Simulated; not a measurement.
# W3Se6 sheet: levels of theory

Aim: for W3Se6 sheet, compare levels of theory; the runs are relaxing the atoms and single point.

Program: an electronic-structure code. Level of theory: DFT PBE+D3(BJ), scalar-relativistic, plane waves, PAW, and further levels as typed in the inputs. These are calculated values, not measurements.

**1. Starting point**

The structure is hexagonal, space group P-6m2 (No. 187). The conventional cell has a = 3.282 Å, b = 3.282 Å, c = 34.310 Å, α = 90.00°, β = 90.00°, γ = 120.00°. Se (site symmetry 3m) is surrounded by 3 W at 2.53 Å. W (site symmetry 3m) has 6 Se at 2.53 Å as nearest neighbours. W (site symmetry -6m2) is surrounded by 6 Se at 2.53 Å.

Coordinates:

```
CELL_PARAMETERS angstrom
3.28200 0.00000 0.00000
-1.64100 2.84230 0.00000
0.00000 0.00000 34.31000
ATOMIC_POSITIONS crystal
Se 0.66667 0.33333 0.26231
W 0.33333 0.66667 0.31113
Se 0.66667 0.33333 0.35995
Se 0.33333 0.66667 0.45118
W 0.66667 0.33333 0.50000
Se 0.33333 0.66667 0.54882
Se 0.66667 0.33333 0.64005
W 0.33333 0.66667 0.68887
Se 0.66667 0.33333 0.73769
```

**2. Relaxing the atoms: W3Se6 sheet, no spin**

The input, input.yaml:

```yaml
crystal:
  lattice:
    - [3.282, 0.0, 0.0]
    - [-1.641, 2.8422953752, 0.0]
    - [0.0, 0.0, 34.31]
  atoms:
    - { symbol: Se, position: [0.6666666667, 0.3333333333, 0.2623141941] }
    - { symbol: W, position: [0.3333333333, 0.6666666667, 0.3111337802] }
    - { symbol: Se, position: [0.6666666667, 0.3333333333, 0.3599533664] }
    - { symbol: Se, position: [0.3333333333, 0.6666666667, 0.4511804139] }
    - { symbol: W, position: [0.6666666667, 0.3333333333, 0.5] }
    - { symbol: Se, position: [0.3333333333, 0.6666666667, 0.5488195861] }
    - { symbol: Se, position: [0.6666666667, 0.3333333333, 0.6400466336] }
    - { symbol: W, position: [0.3333333333, 0.6666666667, 0.6888662198] }
    - { symbol: Se, position: [0.6666666667, 0.3333333333, 0.7376858059] }
  periodic: [true, true, false]
scf:
  occupations: { method: gaussian, width: 0.02 }
  n_extra_bands: 6
output:
  forces: true
  stress: false
  write_density: true
  write_potential: true
  elf: true
  volumetric_format: npy
kpoints:
  mp_grid: { grid: [9, 9, 1] }
hamiltonian:
  xc: pbe
  dispersion: d3bj
relax:
  f_tol: 0.008
  max_steps: 100
```

The run is started by

```
$ dft run input.yaml --threads 8 --pin off --max-ram 24576MiB --backend cpu --events-out ev --progress --plain --runs-dir out
```

What it wrote (excerpt; [...] marks lines left out):

```text
Warning: crystal.periodic: the lattice vector that does not repeat stood 0.000° off the slab's normal, 34.310 Å along it as the deck builds it. The run solves the slab on a vector along the normal, 56.420 Å long, with every atom where it was (on the deck's vector they left 18.00 Å outside [...]
Warning: RAYON_NUM_THREADS=8 ignored (pool sized by the plan → 8); use --threads N
[...]
scf.n_extra_bands = 6 over 69 filled bands (N_el = 138.0): the run solves 75 bands
[...]
Pseudopotentials: kind: paw
Pseudopotential: Se, paw, valence charge 16, recommended cutoff 420 eV (normal), Se.paw
Pseudopotential: W, paw, valence charge 14, recommended cutoff 420 eV (normal), W.paw
Functional definition: PBE
[...]
Crystal: 9 atoms, lattice volume = 526.309 Å³
Basis set: ecut = 420 eV, 10485 PW (Γ), exchange–correlation on 48×48×768 points (8 copies of the dense FFT grid, shifted against one another)
Bands: 75, of which v1, the nominal top of the filled ones, is band 69 counted from 1 (68 counted from 0)
[...]
WARN: The input density's exchange-correlation potential varies sharply where the density is thin. Do not read a vacuum level from v_tot or v_xc, or from such a field of the output density. On a cell that repeats whose density bears no net charge and no dipole along the vacuum's axis use [...]
--- Relaxed structure (4 steps of the walk, 3 accepted, 0 SCFs on fresh bases) ---
  F+E_penalty+E_count = -63977.65402759 eV   max|allowed force component| = 7.513e-3 eV/Å
  cell:  # Å, volume = 526.3091 Å³
    - [3.2819999999881486, 0.0, 0.0]
    - [-1.6409999999940743, 2.8422953752102638, 0.0]
    - [0.0, 0.0, 56.420000001716005]
  atoms:
    - { symbol: Se, position: [0.6666666666666667, 0.33333333333333326, 0.1607807464243357] }
    - { symbol: W, position: [0.3333333333333333, 0.6666666666666665, 0.19064854212650356] }
    - { symbol: Se, position: [0.6666666666666667, 0.33333333333333326, 0.22050675133639297] }
    - { symbol: Se, position: [0.3333333333333333, 0.6666666666666665, 0.2742155252446618] }
    - { symbol: W, position: [0.6666666666666667, 0.33333333333333326, 0.3040588443721771] }
    - { symbol: Se, position: [0.3333333333333333, 0.6666666666666665, 0.33390216349969243] }
    - { symbol: Se, position: [0.6666666666666667, 0.33333333333333326, 0.38761093740796126] }
    - { symbol: W, position: [0.3333333333333333, 0.6666666666666665, 0.41746914661785073] }
    - { symbol: Se, position: [0.6666666666666667, 0.33333333333333326, 0.4473369423200186] }
```

It took 33 s on 8 threads of AMD EPYC 7R43 (Zen 3), shared host; peak memory 2.1 GiB.

Step by step:

```
step  E - E(step 1) (eV/cell)  largest force component (eV/Å)
   1                   0.0000                          0.2084
   2                   0.0125                          0.3489
   3                  -0.0096                          0.0121
   4                  -0.0098                          0.0075
```

Step 1 is the start. Step 2 was tried and not accepted.

Density in a lattice plane of the grid's cell (edges 3.28 and 56.42 Å, at 0.333 of the third edge), which holds Se and W.

Values in e/Å³, 12 rows by 6 columns:
```
 0.00  0.00  0.00  0.00  0.00  0.00
 0.00  0.00  0.00  0.00  0.00  0.00
 0.00  0.00  0.00  0.00  0.00  0.00
 0.00  0.00  0.00  0.00  0.00  0.00
 0.00  0.00  0.00  0.00  0.00  0.00
 0.00  0.00  0.00  0.00  0.00  0.00
 0.44  0.86  0.48  0.25  0.22  0.25
 0.42  0.58  0.43  0.22  0.16  0.21
 0.06  0.06  0.06  0.06  0.07  0.06
 0.42  0.19  0.43  2.77 15.66  2.60
 0.00  0.00  0.00  0.00  0.00  0.00
 0.00  0.00  0.00  0.00  0.00  0.00
```
Columns run along the first of these edges and rows up along the second, over one cell in 6 and 12 even steps from the bottom left corner. Atoms in the plane (fractional): Se at (0.67, 0.16), Se at (0.67, 0.22), W at (0.67, 0.30), Se at (0.67, 0.39), Se at (0.67, 0.45).

ELF in the same plane.

Ten even steps from '0' (0.00) to '9' (0.84):
```
000000
000000
000000
000000
000000
000000
000000
000000
000000
000000
717727
616878
575000
242838
020111
222555
717999
000000
000000
000000
```
Columns run along the first of these edges and rows up along the second, over one cell in 6 and 20 even steps from the bottom left corner. Atoms in the plane (fractional): Se at (0.67, 0.16), Se at (0.67, 0.22), W at (0.67, 0.30), Se at (0.67, 0.39), Se at (0.67, 0.45).

Both are smooth fields of the valence electrons: close to the nuclei they are not physical.

Maxima of ELF outside the ion cores: 0.90 beside Se, off the lines to its neighbours, 0.9 Å from Se; 0.79 on the Se–W line, 0.8 Å from Se; 0.51 between the atoms, 1.9 Å from W.

**3. Single point: PBE**

It takes the final geometry of step 2.

The input, input.yaml:

```yaml
crystal:
  lattice:
    - [3.282, 0.0, 0.0]
    - [-1.641, 2.8422953752, 0.0]
    - [0.0, 0.0, 56.4200000017]
  atoms:
    - { symbol: Se, position: [0.6666666667, 0.3333333333, 0.1607807464] }
    - { symbol: W, position: [0.3333333333, 0.6666666667, 0.1906485421] }
    - { symbol: Se, position: [0.6666666667, 0.3333333333, 0.2205067513] }
    - { symbol: Se, position: [0.3333333333, 0.6666666667, 0.2742155252] }
    - { symbol: W, position: [0.6666666667, 0.3333333333, 0.3040588444] }
    - { symbol: Se, position: [0.3333333333, 0.6666666667, 0.3339021635] }
    - { symbol: Se, position: [0.6666666667, 0.3333333333, 0.3876109374] }
    - { symbol: W, position: [0.3333333333, 0.6666666667, 0.4174691466] }
    - { symbol: Se, position: [0.6666666667, 0.3333333333, 0.4473369423] }
  periodic: [true, true, false]
scf:
  occupations: { method: gaussian, width: 0.01 }
  n_extra_bands: 8
output:
  eigenvalues: true
  eigenstates:
    kpoints: [[0.0, 0.0, 0.0], [0.333333, 0.333333, 0.0]]
    top_band: c4
    e_range: [-2.5, 2]
kpoints:
  mp_grid: { grid: [9, 9, 1] }
hamiltonian:
  xc: pbe
```

The run is started by

```
$ dft run input.yaml --threads 8 --pin off --max-ram 24576MiB --backend cpu --events-out ev --progress --plain --runs-dir out
```

What it wrote (excerpt; [...] marks lines left out):

```text
Warning: RAYON_NUM_THREADS=8 ignored (pool sized by the plan → 8); use --threads N
scf.n_extra_bands = 8 over 69 filled bands (N_el = 138.0): the run solves 77 bands
[...]
[... 4 set-up lines as earlier in the session ...]
[...]
Crystal: 9 atoms, lattice volume = 526.309 Å³
[...]
SCF iter   1: F=—  HF=-63973.801243 eV  |F-HF|=—  |Δ(HF+E_count)|=         —  Δρ=2.72e-3  dr2=7.39e-2  ethr=1.77e-3  ⟨swp⟩=11.3  Hψ=4766  notcnv=0
[...]
SCF iter   9: F=-63973.812938 eV  HF=-63973.812938 eV  |F-HF|=4.53e-8  |Δ(HF+E_count)|=   2.15e-8  Δρ=2.12e-6  dr2=7.27e-8  ethr=7.25e-11  ⟨swp⟩=13.0  Hψ=3268  notcnv=0
[...]
NSCF: frozen V_eff on 2 k-points
SCF converged after 9 iterations
Free energy (F): -63973.812938 eV
[...]
E sigma→0 (E₀):  -63973.812938 eV
Fermi energy:    -4.228674 eV
[...]
--- Band table (eV; the first three rows and the last of 12) ---
[...]
```

It took 11 s on 8 threads of AMD EPYC 7R43 (Zen 3), shared host; peak memory 1.9 GiB.

**4. Single point: PBE with spin-orbit coupling**

It takes the final geometry of step 2.

Edit input.yaml of step 3 so:

```diff
@@ -29 +29,5 @@
   xc: pbe
+  pseudopotentials: { kind: paw_fr }
+magnetization:
+  noncollinear: true
+  spin_orbit: true
```

The run is started by

```
$ dft run input.yaml --threads 8 --pin off --max-ram 24576MiB --backend cpu --events-out ev --progress --plain --runs-dir out
```

What it wrote (excerpt; [...] marks lines left out):

```text
Warning: RAYON_NUM_THREADS=8 ignored (pool sized by the plan → 8); use --threads N
scf.n_extra_bands = 8 over 138 filled bands (N_el = 138.0): the run solves 146 bands
[...]
Pseudopotentials: kind: paw_fr
Pseudopotential: Se, paw_fr, valence charge 16, recommended cutoff 420 eV (normal), Se.paw#standard-fr
Pseudopotential: W, paw_fr, valence charge 14, recommended cutoff 420 eV (normal), W.paw#standard-fr
[... 1 set-up line as earlier in the session ...]
[...]
  site 4: m = (+0.0000, +0.0000, +0.0000) μB, |m| = 0.0000 μB  (R = 1.05 Å)
  site 5: m = (+0.0000, +0.0000, +0.0000) μB, |m| = 0.0000 μB  (R = 1.05 Å)
  site 6: m = (+0.0000, +0.0000, +0.0000) μB, |m| = 0.0000 μB  (R = 1.05 Å)
  site 7: m = (+0.0000, +0.0000, +0.0000) μB, |m| = 0.0000 μB  (R = 1.05 Å)
  site 8: m = (+0.0000, +0.0000, +0.0000) μB, |m| = 0.0000 μB  (R = 1.05 Å)
Free energy (F): -64048.599494 eV
[...]
E sigma→0 (E₀):  -64048.599494 eV
Fermi energy:    -4.201396 eV
[...]
--- Band table (eV; the first three rows and the last of 12) ---
[...]
```

It took 1.7 min on 8 threads of AMD EPYC 7R43 (Zen 3), shared host; peak memory 9.7 GiB.

[end of part 1 of 3]
